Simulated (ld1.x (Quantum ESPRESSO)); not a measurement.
**Thulium: generating and testing a PAW potential**

Task: generate the file, and judge it by its errors in other configurations, its logarithmic derivatives, its ghosts and its cutoff.

The numbers are computed with ld1.x (Quantum ESPRESSO) 7.5 (PBEsol, scalar-relativistic, spin-unpolarised reference atom).

## Step 1: The design

Typed settings, in words:

- element: thulium (Tm, Z = 69)
- type: PAW
- frozen core: [Kr] 4d10
- valence charge: 23
- reference configuration: 4f13 5s2 5p6 5d0 6s1 6p0 (charge +1)
- partial waves: 5s (bound): rcut 1.70, rcutus 2.20 bohr; 6s (bound): rcut 1.70, rcutus 2.20 bohr; 5p (bound): rcut 2.35, rcutus 3.20 bohr; 6p (bound, empty): rcut 2.35, rcutus 3.20 bohr; 5d (bound, empty): rcut 3.50, rcutus 3.80 bohr; 5d channel at 3 Ry: rcut 3.50, rcutus 3.80 bohr; 4f (bound): rcut 0.90, rcutus 1.20 bohr; 4f channel at 0.15 Ry: rcut 0.90, rcutus 1.20 bohr
- local potential: all-electron potential smoothed inside 2.90 bohr (lloc = -1)
- core correction: Bessel-smoothed model core inside 1.25 bohr
- augmentation charge: BESSEL, radius 1.00 bohr

An earlier all-electron run gives the scale for the radii.

All-electron outer shells of the reference configuration (PBEsol, scalar-relativistic, ld1.x):

```csv
shell,level (eV),outermost node (bohr),outermost maximum (bohr)
4p,-332.62,0.26,0.49
4d,-178.13,0.24,0.50
5s,-60.17,0.59,1.10
5p,-33.67,0.64,1.26
4f,-9.80,–,0.50
6s,-9.15,1.48,3.09
5d,-6.58,0.72,1.97
6p,-5.46,1.81,4.07
```

## Step 2: The generation run

Tm.in

```
 &input
   title='Tm', zed=69., rel=1, dft='PBESOL', iswitch=3,
   config='[Xe] 4f13 5d0 6s1 6p0',
   nld=4, rlderiv=4.10, eminld=-6.0, emaxld=5.0, deld=0.02
 /
 &inputp
   pseudotype=3, lpaw=.true., tm=.true., lloc=-1, rcloc=2.90,
   nlcc=.true., new_core_ps=.true., rcore=1.25,
   which_augfun='BESSEL', rmatch_augfun=1.00,
   file_pseudopw='Tm.UPF', file_wfcaegen='ae.wfc', file_wfcncgen='nc.wfc', file_beta='beta', file_chi='chi', file_wfcusgen='us.wfc'
 /
8
5S  1  0   2.00   0.00  1.70  2.20  0.0
6S  2  0   1.00   0.00  1.70  2.20  0.0
5P  2  1   6.00   0.00  2.35  3.20  0.0
6P  3  1   0.00   0.00  2.35  3.20  0.0
5D  3  2   0.00   0.00  3.50  3.80  0.0
5D  3  2   0.00   3.00  3.50  3.80  0.0
4F  4  3  13.00   0.00  0.90  1.20  0.0
4F  4  3   0.00   0.15  0.90  1.20  0.0
 &test
   configts(1)='4f13 5s2 5p6 5d0 6s1 6p0'
 /
```

Launch:

```sh
$ ld1.x < Tm.in > Tm.out
```

The output, Tm.out (without the banner and most projector matrices):

```text
     Program LD1 v.7.5
     --------------------------- All-electron run ----------------------------

     Tm
     scalar relativistic calculation

     atomic number is 69.00
     dft =PBESOL   lsd =0 sic =0 latt =0  beta=0.20 tr2=1.0E-14
     Exchange-correlation= PBESOL
                           (   1   4  10   8   0   0   0)
     mesh =1269 r(mesh) = 101.07810 a.u. xmin = -7.00 dx = 0.01250
     1 Ry =  13.60569312 eV, c = 137.03599908

     n l     nl                  e(Ry)          e(Ha)          e(eV)
     1 0     1S 1( 2.00)     -4356.6559     -2178.3280    -59275.3237
     2 0     2S 1( 2.00)      -735.4612      -367.7306    -10006.4594
     2 1     2P 1( 6.00)      -649.4579      -324.7289     -8836.3246
     3 0     3S 1( 2.00)      -165.6507       -82.8253     -2253.7919
     3 1     3P 1( 6.00)      -139.6135       -69.8068     -1899.5391
     4 0     4S 1( 2.00)       -33.0019       -16.5010      -449.0142
     4 1     4P 1( 6.00)       -24.4469       -12.2234      -332.6163
     3 2     3D 1(10.00)      -107.4691       -53.7345     -1462.1913
     5 0     5S 1( 2.00)        -4.4223        -2.2111       -60.1679
     5 1     5P 1( 6.00)        -2.4746        -1.2373       -33.6690
     4 2     4D 1(10.00)       -13.0923        -6.5461      -178.1298
     4 3     4F 1(13.00)        -0.7206        -0.3603        -9.8047
     5 2     5D 1( 0.00)        -0.4834        -0.2417        -6.5764
     6 0     6S 1( 1.00)        -0.6727        -0.3363        -9.1520
     6 1     6P 1( 0.00)        -0.4014        -0.2007        -5.4612

     final scf error:  1.8E-15 reached in  32 iterations

     Etot =  -27125.911259 Ry,  -13562.955630 Ha, -369066.824274 eV

     Ekin =   29485.894572 Ry,   14742.947286 Ha,  401176.033008 eV
     Encl =  -66652.092046 Ry,  -33326.046023 Ha, -906847.910379 eV
     Eh   =   10601.698770 Ry,    5300.849385 Ha,  144243.460048 eV
     Exc  =    -561.412556 Ry,    -280.706278 Ha,   -7638.406951 eV

     normalization and overlap integrals

     s(1S/1S) =  1.000000  <r> =   0.0200  <r2> =    0.0005  r(max) =   0.0126
     s(2S/2S) =  1.000000  <r> =   0.0849  <r2> =    0.0085  r(max) =   0.0718
     s(2P/2P) =  1.000000  <r> =   0.0754  <r2> =    0.0069  r(max) =   0.0588
     s(3S/3S) =  1.000000  <r> =   0.2210  <r2> =    0.0558  r(max) =   0.2026
     s(3P/3P) =  1.000000  <r> =   0.2204  <r2> =    0.0563  r(max) =   0.2001
     s(4S/4S) =  1.000000  <r> =   0.4979  <r2> =    0.2800  r(max) =   0.4623
     s(4P/4P) =  1.000000  <r> =   0.5286  <r2> =    0.3181  r(max) =   0.4860
     s(3D/3D) =  1.000000  <r> =   0.1999  <r2> =    0.0469  r(max) =   0.1638
     s(5S/5S) =  1.000000  <r> =   1.2300  <r2> =    1.7059  r(max) =   1.0952
     s(5P/5P) =  1.000000  <r> =   1.4696  <r2> =    2.4647  r(max) =   1.2566
     s(4D/4D) =  1.000000  <r> =   0.5718  <r2> =    0.3799  r(max) =   0.4983
     s(4F/4F) =  1.000000  <r> =   0.8055  <r2> =    0.9009  r(max) =   0.4983
     s(5D/5D) =  1.000000  <r> =   2.7883  <r2> =    9.4953  r(max) =   1.9707
     s(6S/6S) =  1.000000  <r> =   3.5746  <r2> =   14.4082  r(max) =   3.0907
     s(6P/6P) =  1.000000  <r> =   4.6979  <r2> =   24.9138  r(max) =   4.0690

     ------------------------ End of All-electron run ------------------------

     --------------------- Generating PAW atomic setup --------------------

      Generating local potential from pseudized AE potential:
      Matching radius rcloc =   2.9000

      Local pseudo, rcloc= 2.903 Estimated cut-off energy=     2.76 Ry

      Computing core charge for nlcc:

       r > 1.26 : true rho core
      Core charge pseudized with two Bessel functions
      Integrated core pseudo-charge :   4.84
      Wfc-us  5S rcutus= 2.205  Estimated cut-off energy=    11.61 Ry
      Wfc-us  6S rcutus= 2.205  Estimated cut-off energy=    23.73 Ry
      Wfc-us  5P rcutus= 3.209  Estimated cut-off energy=     8.72 Ry
      Wfc-us  6P rcutus= 3.209  Estimated cut-off energy=     6.80 Ry
      Wfc-us  5D rcutus= 3.822  Estimated cut-off energy=     7.98 Ry
      Wfc-us  5D rcutus= 3.822  Estimated cut-off energy=    12.85 Ry
      Wfc-us  4F rcutus= 1.210  Estimated cut-off energy=   108.31 Ry
      Wfc-us  4F rcutus= 1.210  Estimated cut-off energy=   123.39 Ry

     Required augmentation: BESSEL   radius:    1.000000
     Suggested rho cutoff for augmentation: 153.55 Ry

     Estimated PAW energy = -937.635071 Ryd

     The PAW screened D coefficients
    -1.47180     0.47749     0.00000     0.00000     0.00000     0.00000
     0.00000     0.00000
     0.47749     0.00764     0.00000     0.00000     0.00000     0.00000
     0.00000     0.00000
     0.00000     0.00000    -2.14944    -0.30262     0.00000     0.00000
     0.00000     0.00000
     0.00000     0.00000    -0.30262     0.08559     0.00000     0.00000
     0.00000     0.00000
     0.00000     0.00000     0.00000     0.00000    -0.31760     0.03901
     0.00000     0.00000
     0.00000     0.00000     0.00000     0.00000     0.03901     0.45826
     0.00000     0.00000
     0.00000     0.00000     0.00000     0.00000     0.00000     0.00000
    -6.52125    -3.15837
     0.00000     0.00000     0.00000     0.00000     0.00000     0.00000
    -3.15837    -1.65375

     The PAW descreened D coefficients (US)
    -0.98518    -3.74738     0.00000     0.00000     0.00000     0.00000
     0.00000     0.00000
    -3.74738    -3.20124     0.00000     0.00000     0.00000     0.00000
     0.00000     0.00000
     0.00000     0.00000    16.90824     4.75230     0.00000     0.00000
     0.00000     0.00000
     0.00000     0.00000     4.75230     0.24149     0.00000     0.00000
     0.00000     0.00000
     0.00000     0.00000     0.00000     0.00000    10.18989     5.28410
     0.00000     0.00000
     0.00000     0.00000     0.00000     0.00000     5.28410     1.04160
     0.00000     0.00000
     0.00000     0.00000     0.00000     0.00000     0.00000     0.00000
     1.27844     1.21868
     0.00000     0.00000     0.00000     0.00000     0.00000     0.00000
     1.21868     0.85550

     ------------------- End of pseudopotential generation -------------------

     [... the all-electron block is printed once more ...]


     Computing logarithmic derivative in   4.09458

       Warning: n=3, l=1 expected 1 nodes, found 0
       Setting wfc to zero for this iteration
       (This warning will only be printed once per wavefunction)

       Zero norm: self consistency problem; state:  6 (l=  1, j=0.0)
     Computing logarithmic derivative in   4.09458
     Computing the partial wave expansion
     R is outside the sphere for l=    0 j= 0.00
     R is outside the sphere for l=    0 j= 0.00
     R is outside the sphere for l=    1 j= 0.00
     R is outside the sphere for l=    1 j= 0.00
     R is outside the sphere for l=    2 j= 0.00
     R is outside the sphere for l=    2 j= 0.00
     R is outside the sphere for l=    3 j= 0.00
     R is outside the sphere for l=    3 j= 0.00

     ---------------------- Testing the pseudopotential ----------------------

     Tm
     scalar relativistic calculation

     atomic number is 69.00   valence charge is 23.00
     dft = SLA  PW   PSX  PSC   lsd =0 sic =0 latt =0  beta=0.20 tr2=1.0E-14
     mesh =1269 r(mesh) = 101.07810 xmin = -7.00 dx = 0.01250

     n l     nl             e AE (Ry)        e PS (Ry)    De AE-PS (Ry)
     4 3     4F   1(13.00)       -0.72063       -0.72068        0.00005
     1 0     5S   1( 2.00)       -4.42226       -4.42230        0.00004
     2 1     5P   1( 6.00)       -2.47462       -2.47464        0.00002
     3 2     5D   1( 0.00)       -0.48335       -0.48337        0.00001
     2 0     6S   1( 1.00)       -0.67266       -0.67268        0.00002
     3 1     6P   1( 0.00)       -0.40139       -0.40139        0.00000

     eps = 3.3E-15  iter =  8

     Etot =  -27125.911259 Ry,  -13562.955630 Ha, -369066.824274 eV
     Etotps =  -937.635078 Ry,    -468.817539 Ha,  -12757.175128 eV

     Ekin =     801.872342 Ry,     400.936171 Ha,   10910.029012 eV
     Encl =   -1591.521728 Ry,    -795.760864 Ha,  -21653.756228 eV
     Ehrt =     413.426776 Ry,     206.713388 Ha,    5624.957838 eV
     Ecxc =    -561.412468 Ry,    -280.706234 Ha,   -7638.405749 eV
     (Ecc =      -8.439148 Ry,      -4.219574 Ha,    -114.820451 eV)

     ---------------------- End of pseudopotential test ----------------------
```

Run time: 1.8 s. Hardware: 1 thread of Neoverse-V2, shared host. This counts the later configuration tests of the new file too.

All-electron and pseudo partial waves u(r) = r·R(r), from the program's wave files:

| r (bohr) | 4f AE | 4f PS | 6p AE | 6p PS |
| --- | --- | --- | --- | --- |
| 0.190 | 0.4647 | 0.0107 | -0.0750 | 0.0003 |
| 0.380 | 1.0570 | 0.1315 | 0.1260 | 0.0012 |
| 0.570 | 1.1130 | 0.4238 | 0.0477 | 0.0037 |
| 0.760 | 0.9593 | 0.7015 | -0.1132 | 0.0086 |
| 0.950 | 0.7805 | 0.7491 | -0.2106 | 0.0173 |
| 1.140 | 0.6261 | 0.6262 | -0.2309 | 0.0310 |
| 1.330 | 0.5024 | 0.5024 | -0.1958 | 0.0507 |
| 1.520 | 0.4053 | 0.4053 | -0.1284 | 0.0772 |
| 1.710 | 0.3293 | 0.3293 | -0.0455 | 0.1105 |
| 1.900 | 0.2696 | 0.2696 | 0.0416 | 0.1501 |
| 2.090 | 0.2222 | 0.2222 | 0.1262 | 0.1950 |
| 2.280 | 0.1844 | 0.1844 | 0.2045 | 0.2435 |
| 2.470 | 0.1539 | 0.1539 | 0.2745 | 0.2935 |
| 2.660 | 0.1293 | 0.1293 | 0.3353 | 0.3427 |
| 2.850 | 0.1091 | 0.1091 | 0.3868 | 0.3888 |
| 3.040 | 0.0926 | 0.0926 | 0.4293 | 0.4295 |
| 3.230 | 0.0788 | 0.0788 | 0.4632 | 0.4632 |
| 3.420 | 0.0673 | 0.0673 | 0.4890 | 0.4890 |
| 3.610 | 0.0577 | 0.0577 | 0.5072 | 0.5072 |
| 3.800 | 0.0495 | 0.0495 | 0.5186 | 0.5186 |
| 3.990 | 0.0426 | 0.0426 | 0.5237 | 0.5237 |
| 4.180 | 0.0366 | 0.0366 | 0.5233 | 0.5233 |
| 4.370 | 0.0315 | 0.0315 | 0.5182 | 0.5182 |
| 4.560 | 0.0272 | 0.0272 | 0.5091 | 0.5091 |
| 4.750 | 0.0234 | 0.0234 | 0.4968 | 0.4968 |
| 4.940 | 0.0202 | 0.0202 | 0.4819 | 0.4819 |

## Step 3: Testing the new file in other configurations

Tm.test.in

```
 &input
   title='Tm', zed=69., rel=1, dft='PBESOL', iswitch=2,
   config='[Xe] 4f13 5d0 6s1 6p0'
 /
 &test
   file_pseudo='Tm.UPF', nconf=8,
   configts(1)='4f13 5s2 5p6 5d0 6s1 6p0',
   configts(2)='4f13 5s2 5p6 5d0 6s2 6p0',
   configts(3)='4f13 5s2 5p6 5d0 6s0 6p0',
   configts(4)='4f12 5s2 5p6 5d0 6s0 6p0',
   configts(5)='4f13 5s2 5p6 5d0 6s1.5 6p0',
   configts(6)='4f12 5s2 5p6 5d1 6s2 6p0',
   configts(7)='4f13 5s2 5p6 5d0 6s1 6p1',
   configts(8)='4f13 5s2 5p6 5d0 6s0 6p1'
 /
```

Launch:

```sh
$ ld1.x < Tm.test.in > Tm.test.out
```

Tm.test.out, the pseudopotential blocks, each with the warnings that came before it:

```text
     Warning: n=3, l=1 expected 1 nodes, found 0
     ---------------------- Testing the pseudopotential ----------------------

     Tm
     scalar relativistic calculation

     atomic number is 69.00   valence charge is 23.00
     dft =SLA  PW   PSX  PSC   lsd =0 sic =0 latt =0  beta=0.20 tr2=1.0E-14
     mesh =1269 r(mesh) = 101.07810 xmin = -7.00 dx = 0.01250

     n l     nl             e AE (Ry)        e PS (Ry)    De AE-PS (Ry)
     4 3     4F   1(13.00)       -0.72063       -0.72068        0.00005
     1 0     5S   1( 2.00)       -4.42226       -4.42230        0.00004
     2 1     5P   1( 6.00)       -2.47462       -2.47464        0.00002
     3 2     5D   1( 0.00)       -0.48335       -0.48337        0.00001
     2 0     6S   1( 1.00)       -0.67266       -0.67268        0.00002
     3 1     6P   1( 0.00)       -0.40139       -0.40139        0.00000

     eps = 2.6E-15  iter =  8

     Etot =  -27125.911259 Ry,  -13562.955630 Ha, -369066.824272 eV
     Etotps =  -937.635077 Ry,    -468.817539 Ha,  -12757.175120 eV

     Ekin =     801.872342 Ry,     400.936171 Ha,   10910.029007 eV
     Encl =   -1591.521727 Ry,    -795.760863 Ha,  -21653.756214 eV
     Ehrt =     413.426775 Ry,     206.713388 Ha,    5624.957835 eV
     Ecxc =    -561.412468 Ry,    -280.706234 Ha,   -7638.405749 eV
     (Ecc =      -8.439148 Ry,      -4.219574 Ha,    -114.820451 eV)

     ---------------------- End of pseudopotential test ----------------------

     ---------------------- Testing the pseudopotential ----------------------

     Tm
     [...]
     n l     nl             e AE (Ry)        e PS (Ry)    De AE-PS (Ry)
     4 3     4F   1(13.00)       -0.23060       -0.23090        0.00030
     1 0     5S   1( 2.00)       -3.92639       -3.92758        0.00118
     2 1     5P   1( 6.00)       -1.97978       -1.97454       -0.00523  !
     3 2     5D   1( 0.00)       -0.05901       -0.05576       -0.00325
     2 0     6S   1( 2.00)       -0.28605       -0.28646        0.00042
     3 1     6P   1( 0.00)       -0.08075       -0.08026       -0.00050

     eps = 8.9E-15  iter = 17

     Etot =  -27126.386792 Ry,  -13563.193396 Ha, -369073.294222 eV
     Etotps =  -938.111107 Ry,    -469.055553 Ha,  -12763.651834 eV
     dEtot_ae =      -0.475533 Ry
     dEtot_ps =      -0.476030 Ry,   Delta E=       0.000497 Ry

     [...]
     ---------------------- End of pseudopotential test ----------------------

     Warning: n=1, l=0 expected 0 nodes, found 1
     Warning: n=4, l=3 expected 0 nodes, found 1
     ---------------------- Testing the pseudopotential ----------------------

     Tm
     [...]
     n l     nl             e AE (Ry)        e PS (Ry)    De AE-PS (Ry)
     4 3     4F   1(13.00)       -1.29225       -1.29211       -0.00014
     1 0     5S   1( 2.00)       -5.00173       -4.99974       -0.00199
     2 1     5P   1( 6.00)       -3.04993       -3.05471        0.00478
     3 2     5D   1( 0.00)       -0.98175       -0.98429        0.00254
     2 0     6S   1( 0.00)       -1.09336       -1.09174       -0.00162
     3 1     6P   1( 0.00)       -0.75031       -0.75031        0.00000

     eps = 4.0E-15  iter = 18

     Etot =  -27125.030639 Ry,  -13562.515320 Ha, -369054.842832 eV
     Etotps =  -936.754919 Ry,    -468.377460 Ha,  -12745.199963 eV
     dEtot_ae =       0.880620 Ry
     dEtot_ps =       0.880158 Ry,   Delta E=       0.000462 Ry

     [...]
     ---------------------- End of pseudopotential test ----------------------
```

5 tests gave no usable energy difference (4f12 5s2 5p6 5d0 6s0 6p0; 4f13 5s2 5p6 5d0 6s1.5 6p0; 4f12 5s2 5p6 5d1 6s2 6p0; 4f13 5s2 5p6 5d0 6s1 6p1; others); the test run stopped with "negative rho".

Excitation and ionisation energies from 4f13 5s2 5p6 5d0 6s1 6p0, with the error of the potential. A star marks tests that logged a warning.

| valence configuration | charge | ΔE all-electron (eV) | error AE − PS (meV) |
| --- | --- | --- | --- |
| 4f13 5s2 5p6 5d0 6s2 6p0 | 0 | -6.470 | +6.8 |
| 4f13 5s2 5p6 5d0 6s0 6p0 * | +2 | 11.981 | +6.3 |

## Step 4: Logarithmic derivatives

Taken from the files of the generation run. The phase is arctan(r·u′/u) with u = r·R, unwrapped, with energies in Ry. A pole is an energy at which the radial function vanishes at the test radius. The pseudo phase is shifted by a multiple of π to meet the all-electron one at the reference energy. Levels narrower than the energy grid can be missing from the poles. The last column is the largest difference on the grid between −1 and +1 Ry.

| channel | radius (bohr) | reference (Ry) | poles AE | poles PS | window around the reference with phases within 0.05 rad (Ry) | largest difference near zero (rad) |
| --- | --- | --- | --- | --- | --- | --- |
| s | 4.09 | -0.67 | -4.43, -0.14, 3.26 | -4.43, -0.14, 3.16 | below 1.2 | 0.003 |
| p | 4.09 | -0.40 | -2.47, 0.59, 4.24 | -2.47, 0.67, 2.10 | below 1.2 | 0.022 |
| d | 4.09 | -0.48 | -0.30, 2.01 | -0.29, 2.10 | below 0.0 | 0.965 |
| f | 4.09 | -0.72 | -0.71, 1.40, 4.26 | -0.71, 1.41, 4.42 | below 2.4 | 0.000 |

Phases (rad) along the scan:

| E (Ry) | d AE | d PS | p AE | p PS |
| --- | --- | --- | --- | --- |
| -6.00 | 1.468 | 1.468 | 1.465 | 1.465 |
| -5.48 | 1.462 | 1.463 | 1.459 | 1.459 |
| -4.96 | 1.456 | 1.457 | 1.452 | 1.453 |
| -4.44 | 1.449 | 1.450 | 1.444 | 1.445 |
| -3.92 | 1.440 | 1.441 | 1.435 | 1.435 |
| -3.40 | 1.429 | 1.431 | 1.421 | 1.422 |
| -2.88 | 1.415 | 1.417 | 1.402 | 1.403 |
| -2.36 | 1.395 | 1.397 | -1.742 | -1.741 |
| -1.84 | 1.364 | 1.368 | -1.792 | -1.791 |
| -1.32 | 1.306 | 1.313 | -1.866 | -1.864 |
| -0.80 | 1.089 | 1.107 | -2.086 | -2.083 |
| -0.28 | -1.594 | -1.578 | -3.791 | -3.789 |
| 0.24 | -1.976 | -1.876 | -4.595 | -4.584 |
| 0.76 | -3.726 | -2.761 | -4.752 | -4.729 |
| 1.28 | -4.529 | -4.421 | -4.866 | -4.811 |
| 1.80 | -4.677 | -4.650 | -5.106 | -4.912 |
| 2.32 | -4.758 | -4.749 | -6.893 | -8.111 |
| 2.84 | -4.843 | -4.843 | -7.634 | -8.538 |
| 3.36 | -5.041 | -5.030 | -7.764 | -10.135 |
| 3.88 | -6.819 | -6.323 | -7.824 | -10.684 |
| 4.40 | -7.639 | -7.540 | -7.866 | -10.824 |
| 4.92 | -7.762 | -7.709 | -7.905 | -10.889 |

## Step 5: Plane-wave convergence, by spherical Bessel functions

This step uses the generator's waves and projectors in a separate script. Basis: spherical Bessel functions vanishing at 20 bohr, q² up to the cutoff; potential fixed at the reference.

All-electron valence levels (Ry): 5s -4.4223, 6s -0.6727, 5p -2.4746, 6p -0.4014, 5d -0.4834, 4f -0.7206. The lowest levels of each channel (Ry) by cutoff; the last column sums, over occupied levels, occupation times the distance from the level at 400 Ry. A positive value at high cutoff is not a bound level.

| cutoff (Ry) | s #1 | s #2 | p #1 | p #2 | d #1 | f #1 | Σ f·Δε (mRy) |
| --- | --- | --- | --- | --- | --- | --- | --- |
| 8 | -4.4080 | -0.6240 | -2.4742 | -0.4014 | -0.4832 | -0.0714 | 8520.2 |
| 21 | -4.4222 | -0.6724 | -2.4746 | -0.4014 | -0.4834 | -0.0716 | 8438.3 |
| 45 | -4.4223 | -0.6727 | -2.4746 | -0.4014 | -0.4834 | -0.0816 | 8307.3 |
| 90 | -4.4223 | -0.6727 | -2.4746 | -0.4014 | -0.4834 | -0.7171 | 46.4 |
| 140 | -4.4223 | -0.6727 | -2.4746 | -0.4014 | -0.4834 | -0.7202 | 6.1 |
| 160 | -4.4223 | -0.6727 | -2.4746 | -0.4014 | -0.4834 | -0.7205 | 2.6 |
| 230 | -4.4223 | -0.6727 | -2.4746 | -0.4014 | -0.4834 | -0.7206 | 0.5 |
| 300 | -4.4223 | -0.6727 | -2.4746 | -0.4014 | -0.4834 | -0.7206 | 0.1 |
| 400 | -4.4223 | -0.6727 | -2.4746 | -0.4014 | -0.4834 | -0.7207 | 0.0 |

The sum stays within 10 mRy from 140 Ry and within 1 mRy from 230 Ry. The sum leaves out empty levels, which can need more. Ghost test: no level below the all-electron spectrum of its channel (s, p, d, f tested).

## Step 6: What came out

| quantity | value |
| --- | --- |
| cutoffs for 10 and 1 mRy, occupied levels | 140 Ry and 230 Ry |
| bound ghosts | none found |
| largest test error (AE − PS) | +6.8 meV, for 4f13 5s2 5p6 5d0 6s2 6p0 (5 tests unsolved) |
| largest phase difference near zero energy, channels read | 0.965 rad |
| lowest eigenvalue of the overlap (Bessel basis) | 0.114 (s) |

**Reading.** By total energies transferability is good where solved: the largest error is 6.8 meV on 6.5 eV, for 4f13 5s2 5p6 5d0 6s2 6p0. The test run broke off, so later configurations gave nothing; the verdict rests on few tests. The potential is very hard: the looser tolerance needs 140 Ry. The slowest occupied level is 4f: taken alone it needs 140 Ry to come within 1 mRy, against 21 Ry for 6s. It is free of bound ghosts as far as tested. Near zero energy the largest phase difference among the channels read is 0.97 rad, in the d channel. All of this concerns the isolated atom, not yet a solid.
